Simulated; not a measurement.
# AlFH₆NOSi radical (built from SMILES N.[F][Al][O][SiH3]): search for a transition state

Aim: find the saddle point of a four-centre ligand exchange that is to form Al1–N6, O2–H5 and break Al1–O2, H5–N6, prove it by its vibrations, and relax downhill on both sides to see what it joins.

Computed with an electronic-structure code, Gaussian basis. Level: PBE0-D4, def2-SVP first, then def2-TZVP.

152 further runs of the same task are left out: 152 set aside as unsound or not needed.

## 1. Where the work starts

The guess: 11 atoms, charge 0, spin multiplicity 2.

Atoms are counted from 1 here; the program's logs count them from 0.

Bond lengths: Al1–O2 1.962 Å, Al1–F4 1.690 Å, Al1–H5 1.839 Å, Al1–N6 1.923 Å, O2–Si3 1.642 Å, O2–H5 1.070 Å, Si3–H7 1.464 Å, Si3–H8 1.455 Å, Si3–H9 1.464 Å, N6–H10 1.016 Å, N6–H11 1.016 Å. Angles: O2–Al1–F4 105.9°, O2–Al1–H5 32.5°, O2–Al1–N6 79.9°, F4–Al1–H5 138.4°, F4–Al1–N6 174.2°, H5–Al1–N6 47.4°, Al1–O2–Si3 169.9°, Al1–O2–H5 67.4°, Si3–O2–H5 122.7°, O2–Si3–H7 106.8°, O2–Si3–H8 106.0°, O2–Si3–H9 106.8°, H7–Si3–H8 113.0°, H7–Si3–H9 110.7°, H8–Si3–H9 113.0°, Al1–H5–O2 80.1°, Al1–N6–H10 124.7°, Al1–N6–H11 124.7° and more.

As a file:

```xyz
11

Al   -1.4878    0.0080    1.0548
O    -0.1963    0.1622   -0.4137
Si    0.6578    0.3847   -1.7979
F    -2.9719    0.5090    0.4206
H     0.2500   -0.1955    0.4902
N     0.1078   -0.5905    1.9464
H     1.7068    1.3604   -1.4960
H    -0.2970    0.8637   -2.7859
H     1.2411   -0.9117   -2.1479
H     0.6574   -0.0278    2.5895
H     0.3321   -1.5624    2.1398
```

Distances that are to change: Al1–N6 1.92 Å, O2–H5 1.07 Å, Al1–O2 1.96 Å, H5–N6 1.52 Å.

## 2. Relaxing the guess with the reacting distances held

hold/in.yaml reads:

```yaml
crystal:
  periodic: [false, false, false]
  atoms:
    - {symbol: Al, position_ang: [-1.487800, 0.008000, 1.054800]}
    - {symbol: O, position_ang: [-0.196300, 0.162200, -0.413700]}
    - {symbol: Si, position_ang: [0.657800, 0.384700, -1.797900]}
    - {symbol: F, position_ang: [-2.971900, 0.509000, 0.420600]}
    - {symbol: H, position_ang: [0.250000, -0.195500, 0.490200]}
    - {symbol: N, position_ang: [0.107800, -0.590500, 1.946400]}
    - {symbol: H, position_ang: [1.706800, 1.360400, -1.496000]}
    - {symbol: H, position_ang: [-0.297000, 0.863700, -2.785900]}
    - {symbol: H, position_ang: [1.241100, -0.911700, -2.147900]}
    - {symbol: H, position_ang: [0.657400, -0.027800, 2.589500]}
    - {symbol: H, position_ang: [0.332100, -1.562400, 2.139800]}
basis:
  gaussian: {orbitals: def2-SVP}
magnetization: {spin_polarized: true, initial_magnetization: 1}
hamiltonian: {xc: pbe0, dispersion: d4}
relax: {f_tol: 0.04, max_steps: 150, escape_saddle: false, constraints: [{distance: [0, 5]}, {distance: [1, 4]}, {distance: [0, 1]}, {distance: [4, 5]}]}
```

Command:

```sh
$ dft run in.yaml --threads 4 --pin off --events-out ev --progress --plain --max-ram 63488MiB --backend cpu
```

After this run come: Force constants to start from; Saddle search in the small basis; Saddle search in triple zeta; Checking the order of the point; Relaxing after a step of 0.30 Å one way along the mode; Relaxing after a step of 0.30 Å the other way along the mode.

**Question.** What will these runs give? Wanted: imaginary mode; barrier from the start side; barrier from the end side; energy of the step; pairs that change; zero-point energy at the saddle.

As calculated:

| quantity | value |
| --- | --- |
| imaginary mode | 265i cm⁻¹ |
| barrier from the start side | 118.7 kJ/mol |
| barrier from the end side | 1.3 kJ/mol |
| energy of the step | +117.4 kJ/mol |
| pairs that change | O2–H5 formed, Al1–O2 loosened, H5–N6 broken |
| zero-point energy at the saddle | 1.818 eV |

What this shows: The point has a single imaginary mode (265i cm⁻¹), as a transition state must. The two relaxations end on the structures that were planned. A bond meant to break is only loosened at the end: the products stay bound as an adduct. At PBE0-D4/def2-TZVP the electronic barrier is 118.7 kJ/mol, about 48 kT at 298 K, and the step runs 117.4 kJ/mol uphill. A step off the saddle overshot and began above it in energy, so the link to its end is likely but not proven.

Run times: 160 of the runs behind this (inputs of 4 to 11 atoms) needed 0.15 s to 3.3 min of wall time each (median 2.6 s), on 4 threads of AMD EPYC 7R13, plus one NVIDIA H100 GPU for 16 of the runs. Of these: PBE0-D4/def2-SVP (5 runs, 11 atoms), 1.6 to 82 s each on 4 threads; PBE0-D4/def2-TZVP relaxation (4 runs, 4 to 7 atoms), 0.6 to 24 s each on 4 threads, plus one NVIDIA H100 GPU for one of the runs; PBE0-D4/def2-TZVP vibrational analysis (7 runs, 4 to 11 atoms), 2 to 83 s each on 4 threads, plus one NVIDIA H100 GPU for 4 of the runs; PBE0-D4/def2-TZVP (2 runs, 11 atoms), 28 s to 3.3 min each on one NVIDIA H100 GPU, with 4 threads. This isn't a like-for-like benchmark. The hosts and some GPUs were shared, so the times are rough. The program was a development build.
